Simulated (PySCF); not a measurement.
# From one method to the next for PI3

Starting from one script, swap the method and compare what comes out for PI3.

Program: PySCF 2.14.0. Level of theory: each script names its method and basis. These are calculated values, not measurements.

3 further runs of the same task are left out: 1 for a known fault of the program, 2 that didn't finish.

## 1. Where the work starts

PI3: 4 atoms, charge 0, spin multiplicity 1.

Bond lengths: P1–I2 2.505 Å, P1–I3 2.505 Å, P1–I4 2.505 Å. Angles: I2–P1–I3 103.7°, I2–P1–I4 103.7°, I3–P1–I4 103.7°.

## 2. The base run

input.py reads:

```python
from pyscf import gto, scf

mol = gto.M(
    atom='P 0 0 -0.9691; I 2.2756 0 0.0787; I -1.1378 1.9707 0.0787; I -1.1378 -1.9707 0.0787',
    basis='sbkjc',
    ecp={'P': 'sbkjc', 'I': 'sbkjc'},
    charge=0,
    spin=0,
    verbose=3,
)
mf = scf.RHF(mol)
mf.kernel()
mf.mulliken_pop()
mf.dip_moment()
print('orbital energies (hartree):', mf.mo_energy[..., max(0, mol.nelec[1]-3):mol.nelec[0]+3].round(4))
```

Launch:

```
OMP_NUM_THREADS=1 python input.py
```

What it wrote:

```text
converged SCF energy = -39.9673320940825
 ** Mulliken pop  **
pop of  0 P 3s            1.55472
pop of  0 P 4s            0.42637
pop of  0 P 3px           0.75065
pop of  0 P 3py           0.75065
pop of  0 P 3pz           0.98687
pop of  0 P 4px           0.12582
pop of  0 P 4py           0.12581
pop of  0 P 4pz           0.30158
pop of  1 I 5s            1.69050
pop of  1 I 6s            0.30166
pop of  1 I 5px           1.04094
pop of  1 I 5py           1.50879
pop of  1 I 5pz           1.43433
pop of  1 I 6px           0.15974
pop of  1 I 6py           0.45440
pop of  1 I 6pz           0.40215
pop of  2 I 5s            1.69050
pop of  2 I 6s            0.30166
pop of  2 I 5px           1.39182
pop of  2 I 5py           1.15791
pop of  2 I 5pz           1.43433
pop of  2 I 6px           0.38073
pop of  2 I 6py           0.23340
pop of  2 I 6pz           0.40215
pop of  3 I 5s            1.69050
pop of  3 I 6s            0.30166
pop of  3 I 5px           1.39182
pop of  3 I 5py           1.15791
pop of  3 I 5pz           1.43433
pop of  3 I 6px           0.38073
pop of  3 I 6py           0.23340
pop of  3 I 6pz           0.40215
 ** Mulliken atomic charges  **
charge of    0P =     -0.02248
charge of    1I =      0.00749
charge of    2I =      0.00749
charge of    3I =      0.00749
Dipole moment(X, Y, Z, Debye): -0.00007,  0.00000,  0.21411
orbital energies (hartree): [-0.3895 -0.3862 -0.3573 -0.04    0.0122  0.0122]
```

Wall time 1.2 s (1 thread of Arm Neoverse N1, shared host); peak memory 0.11 GiB.

Base result: E(SCF) = -39.967332 Eh, μ = 0.21 D.

## 3. Pbesol (RKS)

Variant 1 changes functional: none (Hartree–Fock) → pbesol; SCF type: RHF → RKS.

input.py, as its differences from that of step 2:

```diff
@@ -1,2 +1,2 @@
-from pyscf import gto, scf
+from pyscf import gto, dft
 
@@ -10,3 +10,3 @@
 )
-mf = scf.RHF(mol)
+mf = dft.RKS(mol, xc='pbesol')
 mf.kernel()
```

Launch:

```
OMP_NUM_THREADS=1 python input.py
```

What it wrote:

```text
converged SCF energy = -40.7737675999513
 ** Mulliken pop  **
pop of  0 P 3s            1.62184
pop of  0 P 4s            0.43404
pop of  0 P 3px           0.78705
pop of  0 P 3py           0.78705
pop of  0 P 3pz           0.86852
pop of  0 P 4px           0.16381
pop of  0 P 4py           0.16381
pop of  0 P 4pz           0.26599
pop of  1 I 5s            1.72116
pop of  1 I 6s            0.27387
pop of  1 I 5px           1.08464
pop of  1 I 5py           1.47038
pop of  1 I 5pz           1.40446
pop of  1 I 6px           0.16205
pop of  1 I 6py           0.45174
pop of  1 I 6pz           0.40099
pop of  2 I 5s            1.72116
pop of  2 I 6s            0.27387
pop of  2 I 5px           1.37395
pop of  2 I 5py           1.18109
pop of  2 I 5pz           1.40446
pop of  2 I 6px           0.37931
pop of  2 I 6py           0.23447
pop of  2 I 6pz           0.40098
pop of  3 I 5s            1.72116
pop of  3 I 6s            0.27387
pop of  3 I 5px           1.37395
pop of  3 I 5py           1.18109
pop of  3 I 5pz           1.40446
pop of  3 I 6px           0.37931
pop of  3 I 6py           0.23447
pop of  3 I 6pz           0.40098
 ** Mulliken atomic charges  **
charge of    0P =     -0.09212
charge of    1I =      0.03070
charge of    2I =      0.03071
charge of    3I =      0.03071
Dipole moment(X, Y, Z, Debye): -0.00010, -0.00000,  0.12977
orbital energies (hartree): [-0.26   -0.251  -0.2461 -0.1636 -0.1238 -0.1238]
```

It took 4.4 s on 1 thread of Arm Neoverse N1, shared host; peak memory 0.2 GiB.

This run: E(SCF) = -40.773768 Eh, μ = 0.13 D.

## 4. MP2

Variant 2 changes step after the SCF: analyze → mp2.

input.py, as its differences from that of step 2:

```diff
@@ -1,2 +1,2 @@
-from pyscf import gto, scf
+from pyscf import gto, scf, mp
 
@@ -12,3 +12,3 @@
 mf.kernel()
-mf.mulliken_pop()
+mp.MP2(mf).kernel()
 mf.dip_moment()
```

Launch:

```
OMP_NUM_THREADS=1 python input.py
```

What it wrote:

```text
converged SCF energy = -39.9673320940825
E(RMP2) = -40.0794052688809  E_corr = -0.112073174798466
E(SCS-RMP2) = -40.0818373085321  E_corr = -0.114505214449652
Dipole moment(X, Y, Z, Debye): -0.00007,  0.00000,  0.21411
orbital energies (hartree): [-0.3895 -0.3862 -0.3573 -0.04    0.0122  0.0122]
```

Wall time 1.7 s (1 thread of Arm Neoverse N1, shared host).

Outcome: E(SCF) = -39.967332 Eh (no change), E(MP2) − E(SCF) = -0.11207 Eh, μ = 0.21 D (of the SCF density).

## 5. TDHF

Variant 3 changes step after the SCF: analyze → tddft; number of roots: none → 5.

input.py, as its differences from that of step 2:

```diff
@@ -1,2 +1,2 @@
-from pyscf import gto, scf
+from pyscf import gto, scf, tdscf
 
@@ -12,3 +12,6 @@
 mf.kernel()
-mf.mulliken_pop()
+td = tdscf.TDHF(mf)
+td.nstates = 5
+td.kernel()
+td.analyze(verbose=3)
 mf.dip_moment()
```

Launch:

```
OMP_NUM_THREADS=1 python input.py
```

What it wrote:

```text
converged SCF energy = -39.9673320940825
Excitation energies (eV)
[3.30244875 3.82582243 3.87734715 3.87738303 4.31000737]

** Singlet excitation energies and oscillator strengths **
Excited State   1:      3.30245 eV    375.43 nm  f=0.0163
Excited State   2:      3.82582 eV    324.07 nm  f=0.0000
Excited State   3:      3.87735 eV    319.77 nm  f=0.0000
Excited State   4:      3.87738 eV    319.76 nm  f=0.0000
Excited State   5:      4.31001 eV    287.67 nm  f=0.0278
Dipole moment(X, Y, Z, Debye): -0.00007,  0.00000,  0.21411
orbital energies (hartree): [-0.3895 -0.3862 -0.3573 -0.04    0.0122  0.0122]
```

Wall time 2.6 s (1 thread of Arm Neoverse N1, shared host).

Outcome: E(SCF) = -39.967332 Eh (no change), μ = 0.21 D, excitations 3.30, 3.83, 3.88, 3.88, 4.31 eV.

Spectrum from the printed roots.

excitation energy (eV) (relative intensity): 3.30 (59), 4.31 (100)

## 6. Side by side

```
         run  E(SCF) (hartree)  from base (eV)  SCF dipole (D)              after the SCF
        base        -39.967332               0            0.21                        n/a
pbesol (RKS)        -40.773768  not comparable            0.13                        n/a
         MP2        -39.967332          0.0000            0.21  MP2 correlation -3.050 eV
        TDHF        -39.967332          0.0000            0.21  lowest root found 3.30 eV
```

Wall time on 1 thread of Arm Neoverse N1, shared host, start-up included: base 1.2 s; pbesol (RKS) 4.4 s; MP2 1.7 s; TDHF 2.6 s.

**Reading.** A lower total energy from another functional means nothing by itself. The dearest run is “pbesol (RKS)”, at 4.4 s against 1.2 s.
